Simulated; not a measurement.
# SnGeTe2: a closer look at a trial structure

The task, for SnGeTe2: see whether it has a gap, which orbitals make up the states near it and how charge is shared, tighten the relaxation, compute its phonons and get the carriers' masses.

Computed with an electronic-structure code (DFT PBE, scalar-relativistic, plane waves, PAW, unless a step's input says otherwise).

### Step 1. Starting point

The structure is monoclinic, space group Pm (No. 6). Conventional cell: a = 4.543 Å, b = 4.374 Å, c = 6.318 Å, α = 90.00°, β = 92.31°, γ = 90.00°. Sn (site symmetry m) has 6 Te at 3.07 to 3.25 Å as nearest neighbours. Around Ge (site symmetry m) lie 3 Te at 2.85 to 2.88 Å. Te (site symmetry m) is surrounded by 1 Ge at 2.85 Å and 4 Sn at 3.07 to 3.25 Å. Around Te (site symmetry m) lie 2 Ge at 2.88 Å and 2 Sn at 3.08 to 3.25 Å.

Coordinates:

```cif
data_structure
_symmetry_space_group_name_H-M 'P 1'
_symmetry_Int_Tables_number 1
_cell_length_a 4.5428
_cell_length_b 4.3736
_cell_length_c 6.3180
_cell_angle_alpha 90.000
_cell_angle_beta 92.314
_cell_angle_gamma 90.000
_cell_volume 125.43
loop_
_atom_site_label
_atom_site_type_symbol
_atom_site_fract_x
_atom_site_fract_y
_atom_site_fract_z
_atom_site_occupancy
Sn1 Sn 0.50775 0.00000 0.49471 1
Ge1 Ge 0.04850 0.50000 0.97398 1
Te1 Te 0.98194 0.50000 0.52382 1
Te2 Te 0.46181 0.00000 0.00750 1
```

The cell was relaxed beforehand at this level, from a generated guess; it needn't be the stable form of this composition. At a tolerance of 0.02 Å it has space group Pm (No. 6); it has 31.36 Å³/atom, an uncorrected energy of -0.17 eV/atom over the elements.

### Step 2. Static run: bands, density of states and charges

The input, input.yaml:

```yaml
crystal:
  lattice:
    - [4.5427700033, 0.0, -0.0112513938]
    - [0.0, 4.3736469914, 0.0]
    - [-0.2394492422, 0.0, 6.3134509458]
  atoms:
    - { symbol: Sn, position: [0.5077524531, 0.0, 0.4947059334] }
    - { symbol: Ge, position: [0.0484992954, 0.5, 0.973975142] }
    - { symbol: Te, position: [0.9819426031, 0.5, 0.523815456] }
    - { symbol: Te, position: [0.4618056486, 0.0, 0.0075034687] }
basis:
  ecutwfc: 420
kpoints:
  mp_grid: { grid: [8, 8, 6] }
  band_path:
    path:
      - [0.0, 0.0, 0.0]
      - [0.0, 0.5, 0.0]
      - [0.0, 0.5, 0.5]
      - [0.0, 0.0, 0.5]
      - [0.0, 0.0, 0.0]
      - [-0.5, 0.0, 0.5]
      - [-0.5, 0.5, 0.5]
      - [0.0, 0.5, 0.0]
      - [-0.5, 0.5, 0.0]
      - [-0.5, 0.0, 0.0]
      - [0.0, 0.0, 0.0]
    npoints: 14
hamiltonian:
  xc: pbe
scf:
  occupations: { method: gaussian, width: 0.01 }
  n_extra_bands: 10
output:
  forces: true
  stress: true
  eigenvalues: true
  populations: true
  dos: { projected: true, de: 0.02, nscf_kmesh: { grid: [10, 10, 8] } }
  bader: true
```

Command:

```sh
> dft run input.yaml --threads 1 --pin off --max-ram 3072MiB --backend cpu --events-out ev --progress --plain --runs-dir out
```

What it wrote:

```text
Warning: RAYON_NUM_THREADS=1 ignored (pool sized by the plan → 1); use --threads N
scf.n_extra_bands = 10 over 30 filled bands (N_el = 60.0): the run solves 40 bands
Engine: dft, aarch64-unknown-linux-gnu
Pseudopotentials: kind: paw
Pseudopotential: Sn, paw, valence charge 14, recommended cutoff 420 eV (normal), Sn.paw
Pseudopotential: Ge, paw, valence charge 14, recommended cutoff 420 eV (normal), Ge.paw
Pseudopotential: Te, paw, valence charge 16, recommended cutoff 420 eV (normal), Te.paw
Functional definition: PBE
  parameter kappa = 0.804
  parameter beta = 0.06672455060314922
  exchange = pbe_x(kappa = kappa, mu = beta*pi^2/3)
  correlation = pbe_c(beta = beta)
Crystal: 4 atoms, lattice volume = 125.427 Å³
Basis set: ecut = 420 eV, 2483 PW (Γ), exchange–correlation on 64×60×90 points (8 copies of the dense FFT grid, shifted against one another)
Bands: 40, of which v1, the nominal top of the filled ones, is band 30 counted from 1 (29 counted from 0)
Symmetry: 2 space group operations
Space group: Pm (ITA 6), of the structure as read, at distance tolerance 5.0e-5 Å
k-points: 130 of 384 (time reversal used)
Non-local potential: Sn, projectors of the file, l = 0: 2, l = 1: 2, l = 2: 2, l = 3: 2
Non-local potential: Ge, projectors of the file, l = 0: 2, l = 1: 2, l = 2: 3, l = 3: 1
Non-local potential: Te, projectors of the file, l = 0: 2, l = 1: 2, l = 2: 2, l = 3: 2
PAW form: soft (Blöchl's): semilocal exchange-correlation on the pseudo side does not see the compensation charge
PAW one-centre angular grid: Sn, 590 points (default); XC on 64 Gauss nodes
PAW one-centre angular grid: Ge, 590 points (default); XC on 64 Gauss nodes
PAW one-centre angular grid: Te, 590 points (default); XC on 64 Gauss nodes
Initial density: superposition of atomic densities (neutral atoms: chi_scale 0, normalization atom), corrected by the library's trained network
Initial wavefunctions: pseudopotential atomic-orbital guess
Functional: x = pbe(κ = 0.804, μ = 0.2195149727645171), c = pbe(β = 0.06672455060314922)
SCF iter   1: F=—  HF=-24279.799243 eV  |F-HF|=—  |Δ(HF+E_count)|=         —  Δρ=1.33e-3  dr2=3.62e-3  ethr=1.77e-3  ⟨swp⟩=7.7  Hψ=23859  notcnv=0  defer=23
preconditioner: auto → Resta (q_TF=auto, 2.413 Å⁻¹)  ε∞=3.5  [insulator: Δε(μ)=0.152 eV  Ē_g=9.461 eV  σ=0.010 eV  W_gap=1.00  n_scr=30 (ndim 8)  ℏωp=14.8 eV  f_vac=0.016  D(μ)=0.00/eV (n_scr^D=0)  ε∞_Penn≈3.5]
SCF iter   2: F=—  HF=-24279.796490 eV  |F-HF|=—  |Δ(HF+E_count)|=   2.75e-3  Δρ=6.79e-4  dr2=5.99e-4  ethr=6.04e-6  ⟨swp⟩=3.0  Hψ=11741  notcnv=0  defer=415
SCF iter   3: F=—  HF=-24279.796588 eV  |F-HF|=—  |Δ(HF+E_count)|=   9.80e-5  Δρ=2.26e-4  dr2=5.53e-5  ethr=9.98e-7  ⟨swp⟩=2.1  Hψ=7815  notcnv=0  defer=415
SCF iter   4: F=—  HF=-24279.796605 eV  |F-HF|=—  |Δ(HF+E_count)|=   1.63e-5  Δρ=9.35e-5  dr2=9.91e-6  ethr=9.22e-8  ⟨swp⟩=2.0  Hψ=7374  notcnv=0  defer=415
SCF iter   5: F=—  HF=-24279.796613 eV  |F-HF|=—  |Δ(HF+E_count)|=   7.98e-6  Δρ=2.25e-5  dr2=6.94e-7  ethr=1.65e-8  ⟨swp⟩=2.0  Hψ=7385  notcnv=0  defer=415
SCF iter   6: F=—  HF=-24279.796613 eV  |F-HF|=—  |Δ(HF+E_count)|=   3.47e-8  Δρ=8.86e-6  dr2=1.05e-7  ethr=1.67e-10  ⟨swp⟩=11.1  Hψ=26750  notcnv=0
SCF iter   7: F=-24279.796613 eV  HF=-24279.796613 eV  |F-HF|=1.38e-8  |Δ(HF+E_count)|=   8.30e-8  Δρ=2.86e-6  dr2=1.31e-8  ethr=1.67e-10  ⟨swp⟩=4.6  Hψ=16722  notcnv=0
SCF 1 converged in 7 iterations: F = -24279.796613 eV  dr2 = 1.31e-8
NSCF: frozen V_eff on 141 k-points
NSCF: frozen V_eff on 252 k-points
SCF converged after 7 iterations
Free energy (F): -24279.796613 eV
Harris-Foulkes:  -24279.796613 eV  (|F-HF|=1.38e-8)
Internal energy: -24279.796613 eV  (E = F + TS)
E sigma→0 (E₀):  -24279.796613 eV
Fermi energy:    8.545449 eV
--- Per-component energies (eV) ---
  E_band       = -801.795216
  E_kinetic    = 653.856854
  E_local      = -5985.206777  (includes V_loc(G=0)·N_el)
  E_nonlocal   = -239.738196
  E_hartree    = 3275.197125
  E_xc         = -706.113647
  E_vxc        = -367.460050  (∫ρ·V_xc dr)
  E_paw        = -15472.623669  (= ΣΔE_a)
  E_vpaw       = -1413.642406  (= ΣTr[D̂ρ^β])
  E_aug_tail   = -0.000023  (compensation charges beyond the density's cutoff)
  E_ewald      = -5805.168280
  E_smearing   = -0.000000  (= −TS)
  E_closure    = 0.000000  (closes the sum)
  Σ components = -24279.796613   (vs F -24279.796613, Δ=0.00e0)
--- Forces (eV/Å), atoms counted from 1 ---
  atom   1  Sn     0.00445947    -0.00000000    -0.00151166
  atom   2  Ge     0.00089788    -0.00000000    -0.00627762
  atom   3  Te    -0.00331358     0.00000000     0.00465170
  atom   4  Te    -0.00204368     0.00000000     0.00314195
  max |Σ_I F_I| component: 4.37e-6 eV/Å
--- Stress (GPa, compression-positive) ---
       -0.018069      -0.000000      -0.013886
       -0.000000      -0.012300      -0.000000
       -0.013886      -0.000000       0.007217
  P = ⅓ Tr σ = -0.0077 GPa (-0.077 kbar)
--- Band table (eV; the first three rows and the last of 130) ---
  k-point 0: bands = ["-28.4298", "-28.4279", "-28.4267", "-28.4247", "-28.4214", "-28.4138", "-28.4134", "-28.4116", "-28.4015", "-28.3983", "-16.5204", "-16.5196", "-16.5119", "-16.5084", "-16.5051", "-13.2166", "-13.2060", "-13.2043", "-13.1989", "-13.1950", "-4.1179", "-2.5622", "1.2439", "3.4989", "3.6707", "5.0753", "5.1475", "6.6395", "6.6602", "6.6858", "10.3580", "11.2596", "11.4986", "11.7067", "13.3362", "13.4229", "14.0431", "14.0597", "14.4267", "14.7851"]
  k-point 1: bands = ["-28.4298", "-28.4279", "-28.4267", "-28.4247", "-28.4214", "-28.4138", "-28.4134", "-28.4116", "-28.4015", "-28.3983", "-16.5205", "-16.5196", "-16.5119", "-16.5084", "-16.5051", "-13.2165", "-13.2060", "-13.2043", "-13.1989", "-13.1950", "-4.0445", "-2.7008", "1.2636", "3.2093", "4.0232", "5.1783", "5.2236", "6.4772", "6.5522", "7.1397", "10.3918", "10.6487", "11.5854", "11.6336", "13.1699", "13.1909", "13.9285", "14.0089", "14.2474", "14.3728"]
  k-point 2: bands = ["-28.4298", "-28.4279", "-28.4266", "-28.4247", "-28.4214", "-28.4138", "-28.4134", "-28.4116", "-28.4014", "-28.3983", "-16.5205", "-16.5196", "-16.5119", "-16.5084", "-16.5051", "-13.2163", "-13.2060", "-13.2043", "-13.1990", "-13.1951", "-3.8376", "-3.0314", "1.3740", "2.6732", "4.8415", "5.4372", "5.5286", "6.1695", "6.2300", "7.7523", "9.6231", "10.5790", "11.6782", "11.8168", "12.3081", "12.8055", "12.8890", "13.6335", "14.8790", "15.1727"]
  k-point 129: bands = ["-28.4296", "-28.4274", "-28.4270", "-28.4235", "-28.4217", "-28.4141", "-28.4123", "-28.4120", "-28.4010", "-28.3981", "-16.5216", "-16.5188", "-16.5108", "-16.5094", "-16.5046", "-13.2208", "-13.2074", "-13.2015", "-13.1966", "-13.1922", "-2.5151", "-2.4508", "0.3330", "1.3615", "3.8630", "3.8718", "4.2964", "4.3084", "7.3563", "7.8989", "9.6063", "9.6571", "13.0232", "13.0445", "13.2146", "13.3620", "14.2707", "14.4042", "15.0972", "15.1418"]
--- Löwdin populations: 4 sites ---
  site symbol       q [e]
     0     Sn     13.8671
     1     Ge     14.0539
     2     Te     15.9989
     3     Te     15.9651
  spilling = 0.001917 (of n_electrons = 60.000000)
--- Bader charges: 4 sites ---
  site symbol  charge [e]  shift [e]
     0     Sn      0.6419     0.0000
     1     Ge      0.4017     0.0001
     2     Te     -0.5538     0.0000
     3     Te     -0.4898     0.0000
  estimated error of the sums over rays = 3.2e-4 e
```

Wall time 3.3 min (1 thread of Arm Neoverse V2, shared host); peak memory 0.98 GiB.

Per atom:

```csv
atom,Löwdin electrons,Bader charge (e),Bader volume (Å³)
Sn1,13.87,+0.64,26.2
Ge2,14.05,+0.40,23.9
Te3,16.00,-0.55,37.3
Te4,15.97,-0.49,37.9
```

bands.tsv at the labelled points (eV, zero at the valence-band top; the bands nearest the gap):

| point | band 27 | band 28 | band 29 | band 30 | band 31 | band 32 | band 33 | band 34 |
| --- | --- | --- | --- | --- | --- | --- | --- | --- |
| Γ | -3.32 | -1.83 | -1.80 | -1.78 | 1.89 | 2.79 | 3.03 | 3.24 |
| Z | -2.01 | -1.87 | -1.36 | -0.70 | 0.86 | 1.08 | 1.40 | 1.56 |
| D | -1.81 | -1.66 | -0.68 | 0.00 | 0.16 | 0.61 | 0.62 | 0.69 |
| B | -2.81 | -2.51 | -1.87 | -1.45 | 1.80 | 2.20 | 2.48 | 3.21 |
| Γ | -3.32 | -1.83 | -1.80 | -1.78 | 1.89 | 2.79 | 3.03 | 3.24 |
| A | -1.54 | -1.44 | -0.71 | -0.12 | 0.40 | 0.61 | 0.84 | 0.91 |
| E | -4.17 | -4.16 | -1.11 | -0.57 | 1.14 | 1.19 | 4.56 | 4.58 |
| Z | -2.01 | -1.87 | -1.36 | -0.70 | 0.86 | 1.08 | 1.40 | 1.56 |
| C2 | -3.43 | -3.38 | -3.27 | -3.13 | 2.11 | 2.33 | 4.60 | 4.90 |
| Y2 | -2.13 | -1.55 | -0.98 | -0.56 | 1.13 | 1.28 | 1.40 | 1.66 |
| Γ | -3.32 | -1.83 | -1.80 | -1.78 | 1.89 | 2.79 | 3.03 | 3.24 |

Highest filled and lowest empty level along the path:

```
distance (1/Å)  highest filled (eV)  lowest empty (eV)
          0.00                -1.78               1.89
          0.21                -1.41               2.05
          0.41                -0.80               1.21
          0.62                -0.59               0.77
          0.79                -0.68               0.83
          0.93                -0.54               0.62
          1.07                -0.26               0.33
          1.22                 0.00               0.16
          1.42                -0.37               0.56
          1.63                -0.98               1.23
          1.83                -1.39               1.73
          2.01                -1.10               1.47
          2.15                -0.78               1.30
          2.29                -1.44               1.93
          2.43                -1.78               1.89
          2.67                -1.39               1.91
          2.91                -0.78               1.41
          3.15                -0.33               0.68
          3.37                -0.36               0.45
          3.58                -0.61               0.75
          3.78                -0.59               1.03
          3.99                -0.57               1.14
          4.22                -1.43               1.76
          4.46                -2.00               2.06
          4.70                -0.79               0.77
          4.92                -0.75               0.77
          5.12                -1.81               1.93
          5.32                -2.85               2.33
          5.51                -3.13               2.11
          5.72                -2.58               2.35
          5.92                -1.40               1.88
          6.13                -0.55               0.79
          6.33                -0.30               0.91
          6.53                -0.52               1.18
          6.73                -1.37               1.88
          6.92                -1.78               1.89
```

Counts of states by energy window (eV from the valence-band top), total and by projection:

```
from  to  total  Sn 5s  Sn 5p  Ge 4s  Ge 4p  Te 5p
  -8  -7   2.15   0.73   0.02   0.71   0.02   0.49
  -7  -6   0.84   0.45   0.02   0.06   0.00   0.18
  -6  -5   0.15   0.07   0.00   0.02   0.00   0.02
  -5  -4   1.38   0.03   0.31   0.01   0.26   0.75
  -4  -3   2.91   0.04   0.50   0.03   0.54   1.75
  -3  -2   3.56   0.06   0.44   0.06   0.58   2.33
  -2  -1   2.76   0.12   0.26   0.16   0.40   1.75
  -1   0   1.39   0.19   0.15   0.07   0.09   0.84
   0   1   0.90   0.01   0.33   0.01   0.34   0.10
   1   2   3.18   0.03   1.02   0.04   1.13   0.64
   2   3   3.11   0.03   0.80   0.02   0.94   0.85
   3   4   2.83   0.02   0.71   0.01   0.72   0.83
   4   5   2.57   0.01   0.54   0.01   0.37   0.60
   5   6   2.78   0.00   0.36   0.00   0.16   0.36
```

A further 45 or so states lie below the table's range.

(Continued in part 2 of 3.)
